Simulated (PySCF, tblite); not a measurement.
# C₃H₆BF: Lewis adducts, part 3 of 4

tblite 0.8.0 and PySCF 2.14.0. Atoms count from 0.

## (23) Geometry optimisation with GFN2-xTB

This step treats C₃H₆BBrF−, `F[BH-](Br)C1CC1`.

Job settings and geometry (Å):

```
{"job": {"kind": "relax", "xc": "GFN2-xTB", "basis": "xTB"}, "charge": -1, "multiplicity": 1}
F      2.523700    -0.402600     1.118600
B      1.530400    -0.355300     0.193600
C      0.145200     0.104900     0.585400
C     -1.041700    -0.525200    -0.168100
C     -0.663200     0.840900    -0.485600
H      1.815400    -0.728100    -0.916600
H     -0.065100     0.431900     1.602200
H     -1.936000    -0.694200     0.442700
H     -0.802900    -1.346400    -0.859200
H     -0.173500     1.022700    -1.449500
H     -1.305600     1.661000    -0.166800
Br     1.469000    -2.465700     0.658200
```

The program printed:

```text
step      E/eV     max force
  0    -538.36056    4.046
  1    -539.05011    2.821
  2    -539.65367    1.695
  3    -539.82227    1.126
  4    -539.87370    0.688
  5    -539.90104    0.405
  6    -539.91490    0.375
  7    -539.92435    0.271
  8    -539.93003    0.182
  9    -539.93471    0.181
 10    -539.94070    0.251
 11    -539.94674    0.262
 12    -539.95184    0.178
 13    -539.95592    0.192
 14    -539.95955    0.186
 15    -539.96273    0.155
 16    -539.96513    0.147
 17    -539.96719    0.133
 18    -539.96988    0.173
 19    -539.97347    0.200
 20    -539.97689    0.172
 21    -539.97865    0.098
 22    -539.97915    0.038
 23    -539.97932    0.035
 24    -539.97949    0.035
 25    -539.97969    0.043
 26    -539.97987    0.043
 27    -539.97999    0.032
 28    -539.98009    0.024
 29    -539.98018    0.024
 30    -539.98028    0.029
 31    -539.98037    0.032
 32    -539.98047    0.030
 33    -539.98060    0.031
 34    -539.98080    0.040
 35    -539.98108    0.062
 36    -539.98139    0.068
 37    -539.98164    0.044
 38    -539.98183    0.035
 39    -539.98203    0.043
 40    -539.98231    0.067
 41    -539.98269    0.083
 42    -539.98313    0.069
 43    -539.98357    0.070
 44    -539.98396    0.058
 45    -539.98426    0.049
 46    -539.98453    0.050
 47    -539.98482    0.051
 48    -539.98518    0.065
 49    -539.98566    0.078
 50    -539.98617    0.080
 51    -539.98664    0.072
 52    -539.98715    0.075
 53    -539.98755    0.102
 54    -539.98834    0.091
 55    -539.98903    0.054
 56    -539.98991    0.044
 57    -539.99025    0.055
 58    -539.99059    0.043
 59    -539.99084    0.032
 60    -539.99099    0.026
 61    -539.99108    0.028
 62    -539.99119    0.024
 63    -539.99125    0.016
 64    -539.99128    0.011
 65    -539.99129    0.009
```

Along the way: (not every step is listed)

```
step  energy from step 0 (eV)  largest force (eV/Å)
   0                   0.0000                4.0461
   1                  -0.6896                2.8206
   2                  -1.2931                1.6947
   3                  -1.4617                1.1262
   4                  -1.5131                0.6875
   5                  -1.5405                0.4049
   6                  -1.5543                0.3751
   7                  -1.5638                0.2708
   8                  -1.5695                0.1822
  13                  -1.5954                0.1917
  18                  -1.6093                0.1734
  23                  -1.6188                0.0352
  28                  -1.6195                0.0237
  33                  -1.6200                0.0314
  38                  -1.6213                0.0347
  43                  -1.6230                0.0695
  48                  -1.6246                0.0646
  53                  -1.6270                0.1015
  58                  -1.6300                0.0434
  60                  -1.6304                0.0263
  61                  -1.6305                0.0281
  62                  -1.6306                0.0241
  63                  -1.6307                0.0159
  64                  -1.6307                0.0110
  65                  -1.6307                0.0088
```

Distances of close pairs at the start and the end, largest changes first:

```
   bond  before (Å)  after (Å)  change (Å)
  B1–C2       1.511      1.618      +0.106
B1–Br11       2.162      2.068      -0.094
  F0–B1       1.358      1.405      +0.047
  C3–C4       1.453      1.497      +0.044
  C2–C3       1.541      1.501      -0.040
  C2–C4       1.530      1.503      -0.027
  C3–H8       1.100      1.082      -0.017
  C4–H9       1.096      1.082      -0.014
```

The end geometry stands in the next job.

## (24) Infrared spectrum with GFN2-xTB

Job settings and geometry (Å):

```
{"job": {"kind": "ir", "xc": "GFN2-xTB", "basis": "xTB"}, "charge": -1, "multiplicity": 1}
F      2.558833     0.130570     0.774048
B      1.552252    -0.670972     0.209404
C      0.084710    -0.074806     0.537753
C     -1.127947    -0.500698    -0.237497
C     -0.594071     0.888583    -0.395869
H      1.767999    -0.846221    -0.966078
H     -0.105959     0.120663     1.594010
H     -2.070755    -0.634862     0.280819
H     -0.989452    -1.194936    -1.056214
H     -0.091622     1.137635    -1.321499
H     -1.170242     1.710740     0.013764
Br     1.681897    -2.521683     1.122132
```

The program printed:

```text
mode    cm-1     km/mol
  1      40.1      0.06
  2     123.8      0.12
  3     231.0      4.96
  4     244.7      1.89
  5     265.2      2.72
  6     402.2      3.98
  7     546.5     33.25
  8     780.6     29.88
  9     825.7     15.22
 10     845.5      4.66
 11     894.9    151.17
 12     960.7      6.15
 13     996.9     15.45
 14    1038.7    141.93
 15    1055.8      2.33
 16    1067.9    119.69
 17    1069.4     30.19
 18    1104.1    177.29
 19    1130.9      0.89
 20    1174.7      0.44
 21    1255.9      4.13
 22    1361.3      9.01
 23    1455.1      7.92
 24    1494.9      3.69
 25    2302.1    239.13
 26    2955.0     90.29
 27    3012.1     47.83
 28    3027.7    106.17
 29    3048.6     59.06
 30    3058.7    103.91
ZPE 225.920  H(298)-E 246.577  G(298)-E 141.154 kJ/mol  S 353.59 J/(mol K)
```

Which atoms move in the most intense modes:

```
cm⁻¹  km/mol                      atoms
 895   151.2  B1 51 %, F0 30 %, H5 12 %
1039   141.9  H5 34 %, B1 16 %, H6 16 %
1068   119.7           H5 41 %, H6 15 %
1104   177.3           H5 64 %, B1 16 %
2302   239.1                    H5 93 %
2955    90.3                    H6 91 %
3028   106.2          H7 56 %, H10 33 %
3059   103.9           H8 50 %, H9 40 %
```

## (25) Relaxing the molecule at PBE0-D3(BJ)/def2-SVP

This step treats C₃H₆BBrF−, `F[BH-](Br)C1CC1`.

Settings changed since step 24:

```diff
@@ -1,2 +1,2 @@
-{"job": {"kind": "ir", "xc": "GFN2-xTB", "basis": "xTB"}, "charge": -1, "multiplicity": 1}
+{"job": {"xc": "PBE0", "basis": "def2-SVP", "d3": "d3bj", "grid": 1, "kind": "geom"}, "charge": -1, "multiplicity": 1}
 F      2.558833     0.130570     0.774048
```

The program printed:

```text
step   0  E = -2815.84890055  max force = 0.016677
step   1  E = -2815.85141929  max force = 0.003562
step   2  E = -2815.85149661  max force = 0.000705
step   3  E = -2815.85150234  max force = 0.000283
optimisation converged
```

It took 41 s on 1 thread of Intel Xeon at 2.70GHz, shared host; peak memory 0.58 GiB.

The steps of the relaxation:

```
step  energy from step 0 (eV)  largest force component (eV/Å)
   0                   0.0000                          0.8576
   1                  -0.0685                          0.1832
   2                  -0.0706                          0.0363
   3                  -0.0708                          0.0146
```

Distances of close pairs at the start and the end, largest changes first:

```
   bond  before (Å)  after (Å)  change (Å)
B1–Br11       2.068      2.161      +0.094
  B1–H5       1.208      1.239      +0.031
  B1–C2       1.618      1.603      -0.015
  C4–H9       1.082      1.096      +0.014
  C3–H8       1.082      1.096      +0.013
 C4–H10       1.084      1.097      +0.012
  C3–H7       1.084      1.096      +0.012
  F0–B1       1.405      1.397      -0.009
```

The next job starts from the end point, and lists it.

```
                         at the end point                value
  point group (found at 0.08 Å tolerance)                   C1
rotational constants (GHz, main isotopes)  3.792, 1.249, 0.984
```

## (26) Single point (C₃H₆BBrF−): M06-2X/ma-def2-SVP

Geometry: PBE0-D3(BJ)/def2-SVP.

Job settings and geometry (Å):

```
{"job": {"kind": "sp", "xc": "M06-2X", "basis": "ma-def2-SVP", "grid": 3}, "charge": -1, "multiplicity": 1}
F      2.564323     0.170346     0.752685
B      1.540668    -0.611605     0.213253
C      0.073737    -0.071355     0.567407
C     -1.102385    -0.521496    -0.245610
C     -0.597723     0.884326    -0.389802
H      1.683528    -0.817834    -0.999792
H     -0.137911     0.110265     1.629789
H     -2.067851    -0.673131     0.250053
H     -0.903816    -1.230824    -1.056579
H     -0.053633     1.143411    -1.305071
H     -1.217284     1.698504     0.005151
Br     1.706972    -2.570505     1.111265
```

The program printed:

```text
coarse grid: 48184 points
cycle   1  E = -2816.3120581979  dE = -4.754e-01  |g| = 4.863e-01  |ddm| = 3.816e+00
cycle   2  E = -2816.3301963591  dE = -1.814e-02  |g| = 5.086e-01  |ddm| = 1.855e+00
cycle   3  E = -2816.3746059445  dE = -4.441e-02  |g| = 4.560e-02  |ddm| = 5.954e-01
cycle   4  E = -2816.3750255625  dE = -4.196e-04  |g| = 2.757e-02  |ddm| = 1.130e-01
cycle   5  E = -2816.3751691350  dE = -1.436e-04  |g| = 4.581e-03  |ddm| = 4.233e-02
cycle   6  E = -2816.3751736238  dE = -4.489e-06  |g| = 1.666e-03  |ddm| = 1.029e-02
final grid: 149936 points
cycle   7  E = -2816.3738559992  dE = -3.823e-06  |g| = 1.399e-03  |ddm| = 2.136e-02
cycle   8  E = -2816.3738560963  dE = -9.705e-08  |g| = 1.322e-03  |ddm| = 4.258e-03
cycle   9  E = -2816.3738564949  dE = -3.986e-07  |g| = 1.106e-04  |ddm| = 1.724e-03
cycle  10  E = -2816.3738564982  dE = -3.291e-09  |g| = 6.527e-05  |ddm| = 3.973e-04
converged SCF energy = -2816.3738564982
```

Wall time 20 s (1 thread of Intel Xeon at 2.70GHz, shared host); peak memory 0.63 GiB.

## (27) Single point (Br−): M06-2X/ma-def2-SVP

Geometry: atom.

Job settings and geometry (Å):

```
{"job": {"kind": "sp", "xc": "M06-2X", "basis": "ma-def2-SVP", "grid": 3}, "charge": -1, "multiplicity": 1}
Br     0.000000     0.000000     0.000000
```

The program printed:

```text
coarse grid: 7336 points
cycle   1  E = -2573.9356026600  dE = -1.266e+00  |g| = 2.970e-01  |ddm| = 6.098e-01
cycle   2  E = -2573.9545695489  dE = -1.897e-02  |g| = 3.135e-01  |ddm| = 9.769e-01
cycle   3  E = -2573.9742472550  dE = -1.968e-02  |g| = 2.682e-02  |ddm| = 3.383e-01
cycle   4  E = -2573.9745088138  dE = -2.616e-04  |g| = 1.210e-03  |ddm| = 4.464e-02
cycle   5  E = -2573.9745092518  dE = -4.380e-07  |g| = 4.701e-05  |ddm| = 2.392e-03
final grid: 20424 points
cycle   6  E = -2573.9736473253  dE = -2.282e-08  |g| = 1.830e-04  |ddm| = 2.167e-04
cycle   7  E = -2573.9736473262  dE = -9.795e-10  |g| = 1.159e-04  |ddm| = 1.373e-04
cycle   8  E = -2573.9736473272  dE = -9.968e-10  |g| = 7.693e-06  |ddm| = 7.442e-05
converged SCF energy = -2573.9736473272
```

Run time: 0.45 s. Hardware: 1 thread of Intel Xeon at 2.70GHz, shared host.

## (28) Single point (C₃H₆BBrF−): M06-2X/ma-def2-SVP in acetone

Geometry: PBE0-D3(BJ)/def2-SVP.

Job settings and geometry (Å):

```
{"job": {"kind": "sp", "xc": "M06-2X", "basis": "ma-def2-SVP", "grid": 3, "solvent": "acetone"}, "charge": -1, "multiplicity": 1}
F      2.564323     0.170346     0.752685
B      1.540668    -0.611605     0.213253
C      0.073737    -0.071355     0.567407
C     -1.102385    -0.521496    -0.245610
C     -0.597723     0.884326    -0.389802
H      1.683528    -0.817834    -0.999792
H     -0.137911     0.110265     1.629789
H     -2.067851    -0.673131     0.250053
H     -0.903816    -1.230824    -1.056579
H     -0.053633     1.143411    -1.305071
H     -1.217284     1.698504     0.005151
Br     1.706972    -2.570505     1.111265
```

The program printed:

```text
final grid: 149936 points
cycle   1  E = -2816.4558243680  dE = -1.892e-03  |g| = 2.450e-02  |ddm| = 7.476e-01
cycle   2  E = -2816.4559429032  dE = -1.185e-04  |g| = 2.012e-02  |ddm| = 1.345e-01
cycle   3  E = -2816.4560470304  dE = -1.041e-04  |g| = 2.800e-03  |ddm| = 3.366e-02
cycle   4  E = -2816.4560506292  dE = -3.599e-06  |g| = 1.368e-03  |ddm| = 1.603e-02
cycle   5  E = -2816.4560511753  dE = -5.462e-07  |g| = 2.798e-04  |ddm| = 4.220e-03
cycle   6  E = -2816.4560511944  dE = -1.911e-08  |g| = 6.145e-05  |ddm| = 8.119e-04
cycle   7  E = -2816.4560511953  dE = -9.190e-10  |g| = 3.515e-05  |ddm| = 1.971e-04
converged SCF energy = -2816.4560511953
```

Run time: 25 s. Hardware: 1 thread of Intel Xeon at 2.70GHz, shared host; peak memory 0.68 GiB.

## (29) Single point (Br−): M06-2X/ma-def2-SVP in acetone

Geometry: atom.

Job settings and geometry (Å):

```
{"job": {"kind": "sp", "xc": "M06-2X", "basis": "ma-def2-SVP", "grid": 3, "solvent": "acetone"}, "charge": -1, "multiplicity": 1}
Br     0.000000     0.000000     0.000000
```

The program printed:

```text
final grid: 20424 points
cycle   1  E = -2574.0758122048  dE = -1.113e-03  |g| = 1.845e-02  |ddm| = 1.579e-01
cycle   2  E = -2574.0758649516  dE = -5.275e-05  |g| = 1.559e-02  |ddm| = 4.807e-02
cycle   3  E = -2574.0759022038  dE = -3.725e-05  |g| = 9.302e-04  |ddm| = 1.514e-02
cycle   4  E = -2574.0759024262  dE = -2.224e-07  |g| = 2.757e-04  |ddm| = 1.695e-03
cycle   5  E = -2574.0759024474  dE = -2.124e-08  |g| = 5.291e-06  |ddm| = 5.728e-04
cycle   6  E = -2574.0759024474  dE = -1.273e-11  |g| = 3.418e-07  |ddm| = 1.125e-05
converged SCF energy = -2574.0759024474
```

It took 0.44 s on 1 thread of Intel Xeon at 2.70GHz, shared host.

## (30) Geometry optimisation with GFN2-xTB

This step treats C₅H₁₂BFO, `COC.FBC1CC1`.

Job settings and geometry (Å):

```
{"job": {"kind": "relax", "xc": "GFN2-xTB", "basis": "xTB"}, "charge": 0, "multiplicity": 1}
F      2.523700    -0.402600     1.118600
B      1.530400    -0.355300     0.193600
C      0.145200     0.104900     0.585400
C     -1.041700    -0.525200    -0.168100
C     -0.663200     0.840900    -0.485600
H      1.815400    -0.728100    -0.916600
H     -0.065100     0.431900     1.602200
H     -1.936000    -0.694200     0.442700
H     -0.802900    -1.346400    -0.859200
H     -0.173500     1.022700    -1.449500
H     -1.305600     1.661000    -0.166800
O      2.053900     1.106100     0.049100
C      3.399600     1.450400     0.005700
C      1.228600     2.214100    -0.062500
H      3.988400     0.539000     0.081300
H      3.671400     1.939100    -0.949100
H      3.709900     2.139200     0.812200
H      1.385400     2.935300     0.760700
H      0.180500     1.867300     0.014600
H      1.362000     2.756600    -1.006100
```

The program printed:

```text
step      E/eV     max force
  0    -727.42410    5.547
  1    -728.67397    2.753
  2    -729.40090    1.766
  3    -729.78022    1.275
  4    -730.05054    1.056
  5    -730.24496    1.153
  6    -730.42133    0.999
  7    -730.55359    0.848
  8    -730.67943    0.889
  9    -730.77231    0.610
 10    -730.81463    0.412
 11    -730.84663    0.396
 12    -730.87397    0.334
 13    -730.89334    0.317
 14    -730.90866    0.266
 15    -730.91954    0.204
 16    -730.92548    0.169
 17    -730.92868    0.154
 18    -730.93119    0.163
 19    -730.93384    0.141
 20    -730.93655    0.139
 21    -730.93898    0.117
 22    -730.94127    0.086
 23    -730.94370    0.111
 24    -730.94625    0.145
 25    -730.94873    0.135
 26    -730.95119    0.095
 27    -730.95397    0.095
 28    -730.95762    0.195
 29    -730.96288    0.308
 30    -730.96972    0.347
 31    -730.97717    0.262
 32    -730.98507    0.238
 33    -730.99279    0.213
 34    -731.00128    0.302
 35    -731.01220    0.354
 36    -731.02200    0.247
 37    -731.02877    0.181
 38    -731.03383    0.177
 39    -731.03711    0.227
 40    -731.04177    0.156
 41    -731.04637    0.105
 42    -731.04988    0.144
 43    -731.05371    0.128
 44    -731.05776    0.137
 45    -731.06224    0.122
 46    -731.06578    0.120
 47    -731.06813    0.101
 48    -731.07006    0.099
 49    -731.07230    0.133
 50    -731.07602    0.140
 51    -731.08091    0.217
 52    -731.08672    0.224
 53    -731.09279    0.179
 54    -731.09929    0.173
 55    -731.10541    0.201
 56    -731.11134    0.257
 57    -731.11642    0.190
 58    -731.12040    0.128
 59    -731.12239    0.126
 60    -731.12612    0.136
 61    -731.12867    0.132
 62    -731.13082    0.086
 63    -731.13237    0.096
 64    -731.13380    0.089
 65    -731.13491    0.072
 66    -731.13594    0.086
 67    -731.13695    0.076
 68    -731.13871    0.075
 69    -731.13968    0.084
 70    -731.14106    0.073
 71    -731.14179    0.073
 72    -731.14243    0.066
 73    -731.14313    0.069
 74    -731.14398    0.065
 75    -731.14474    0.057
 76    -731.14530    0.057
 77    -731.14576    0.058
 78    -731.14633    0.062
 79    -731.14697    0.062
 80    -731.14751    0.057
 81    -731.14797    0.047
 82    -731.14853    0.062
 83    -731.14942    0.078
 84    -731.15082    0.092
 85    -731.15258    0.097
 86    -731.15425    0.086
 87    -731.15569    0.097
 88    -731.15698    0.095
 89    -731.15848    0.123
 90    -731.16021    0.105
 91    -731.16230    0.072
 92    -731.16313    0.071
 93    -731.16407    0.060
 94    -731.16464    0.043
 95    -731.16514    0.056
 96    -731.16558    0.060
 97    -731.16610    0.056
 98    -731.16682    0.047
 99    -731.16735    0.046
100    -731.16771    0.044
101    -731.16797    0.037
102    -731.16820    0.030
103    -731.16843    0.039
104    -731.16871    0.041
105    -731.16906    0.045
106    -731.16946    0.054
107    -731.16985    0.050
108    -731.17016    0.032
109    -731.17038    0.026
110    -731.17052    0.028
111    -731.17062    0.019
112    -731.17068    0.014
113    -731.17073    0.013
114    -731.17077    0.013
115    -731.17082    0.017
116    -731.17087    0.020
117    -731.17091    0.018
118    -731.17093    0.013
119    -731.17096    0.011
120    -731.17097    0.011
121    -731.17099    0.010
```

Step by step: (not every step is listed)

```
step  energy from step 0 (eV)  largest force (eV/Å)
   0                   0.0000                5.5469
   1                  -1.2499                2.7533
   2                  -1.9768                1.7663
   3                  -2.3561                1.2754
   4                  -2.6264                1.0557
   5                  -2.8209                1.1532
   6                  -2.9972                0.9987
   7                  -3.1295                0.8477
   8                  -3.2553                0.8891
  18                  -3.5071                0.1635
  28                  -3.5335                0.1946
  38                  -3.6097                0.1774
  48                  -3.6460                0.0986
  58                  -3.6963                0.1279
  68                  -3.7146                0.0749
  78                  -3.7222                0.0615
  88                  -3.7329                0.0951
  98                  -3.7427                0.0472
 108                  -3.7461                0.0321
 116                  -3.7468                0.0197
 117                  -3.7468                0.0184
 118                  -3.7468                0.0134
 119                  -3.7469                0.0112
 120                  -3.7469                0.0106
 121                  -3.7469                0.0098
```

Distances of close pairs at the start and the end, largest changes first:

```
   bond  before (Å)  after (Å)  change (Å)
 B1–O11       1.559      1.762      +0.203
  B1–C2       1.511      1.592      +0.080
  C3–C4       1.453      1.491      +0.038
  C2–C3       1.541      1.507      -0.034
O11–C13       1.386      1.420      +0.034
O11–C12       1.390      1.419      +0.029
  C2–C4       1.530      1.508      -0.023
  C3–H8       1.100      1.079      -0.021
```

The final coordinates are the input of the step that follows.

## (31) Vibrational analysis with GFN2-xTB

Job settings and geometry (Å):

```
{"job": {"kind": "ir", "xc": "GFN2-xTB", "basis": "xTB"}, "charge": 0, "multiplicity": 1}
F      2.056753     0.134211     1.640823
B      1.434751     0.022634     0.419439
C     -0.146430     0.198407     0.469807
C     -1.060128    -0.877830    -0.056687
C     -0.943937     0.414120    -0.791574
H      1.888881    -0.836388    -0.259179
H     -0.533317     0.712832     1.345569
H     -1.973814    -1.083219     0.481272
H     -0.607275    -1.754328    -0.493412
H     -0.408153     0.417020    -1.729257
H     -1.781702     1.097123    -0.768006
O      2.055217     1.466770    -0.375972
C      3.471150     1.414439    -0.453090
C      1.609172     2.641889     0.284285
H      3.730124     0.513957    -1.005072
H      3.839709     2.295817    -0.984237
H      3.917163     1.367816     0.543954
H      1.920901     2.642808     1.332337
H      0.523917     2.647461     0.224756
H      2.013270     3.521381    -0.223435
```

The program printed:

```text
mode    cm-1     km/mol
  1      55.8      2.72
  2      63.3      1.18
  3     132.1      1.92
  4     178.9      0.95
  5     205.0      0.77
  6     210.5      4.04
  7     235.6     18.42
  8     249.7     26.86
  9     315.8     22.54
 10     354.1      8.00
 11     412.7     28.97
 12     447.0     34.33
 13     504.4     86.73
 14     796.8      5.03
 15     846.5     18.90
 16     860.7      2.13
 17     918.3    119.94
 18     954.2     23.77
 19     972.5     29.32
 20     988.0     96.78
 21    1006.7      1.79
 22    1052.5     20.38
 23    1067.2      1.64
 24    1070.2      7.59
 25    1081.9     14.77
 26    1099.0      4.76
 27    1122.4    138.76
 28    1130.0      3.06
 29    1139.3    133.44
 30    1160.1      7.17
 31    1171.6      0.84
 32    1209.9      2.76
 33    1257.8     11.21
 34    1365.8     29.62
 35    1392.0      2.13
 36    1404.7      1.89
 37    1444.8      1.30
 38    1451.9      1.77
 39    1461.9     10.53
 40    1463.5      8.42
 41    1472.8     16.30
 42    1490.2      4.34
 43    2510.9    180.36
 44    2965.8     41.38
 45    2966.8      0.60
 46    2972.1     10.36
 47    2974.1     42.16
 48    3009.0     54.46
 49    3046.5      5.75
 50    3054.7      5.90
 51    3064.2     35.62
 52    3078.5     18.87
 53    3086.2     52.76
 54    3102.1     77.37
ZPE 436.929  H(298)-E 465.961  G(298)-E 346.890 kJ/mol  S 399.37 J/(mol K)
```

Which atoms move in the most intense modes:

```
cm⁻¹  km/mol                                  atoms
 504    86.7                       B1 50 %, F0 17 %
 918   119.9  C13 26 %, C12 19 %, H5 18 %, O11 15 %
 988    96.8              H5 33 %, B1 30 %, F0 20 %
1122   138.8                       H5 30 %, B1 25 %
1139   133.4             O11 23 %, H5 15 %, B1 12 %
2511   180.4                                H5 93 %
3009    54.5                                H6 91 %
3102    77.4                       H8 65 %, H9 13 %
```

(Part 3 of 4 ends here.)
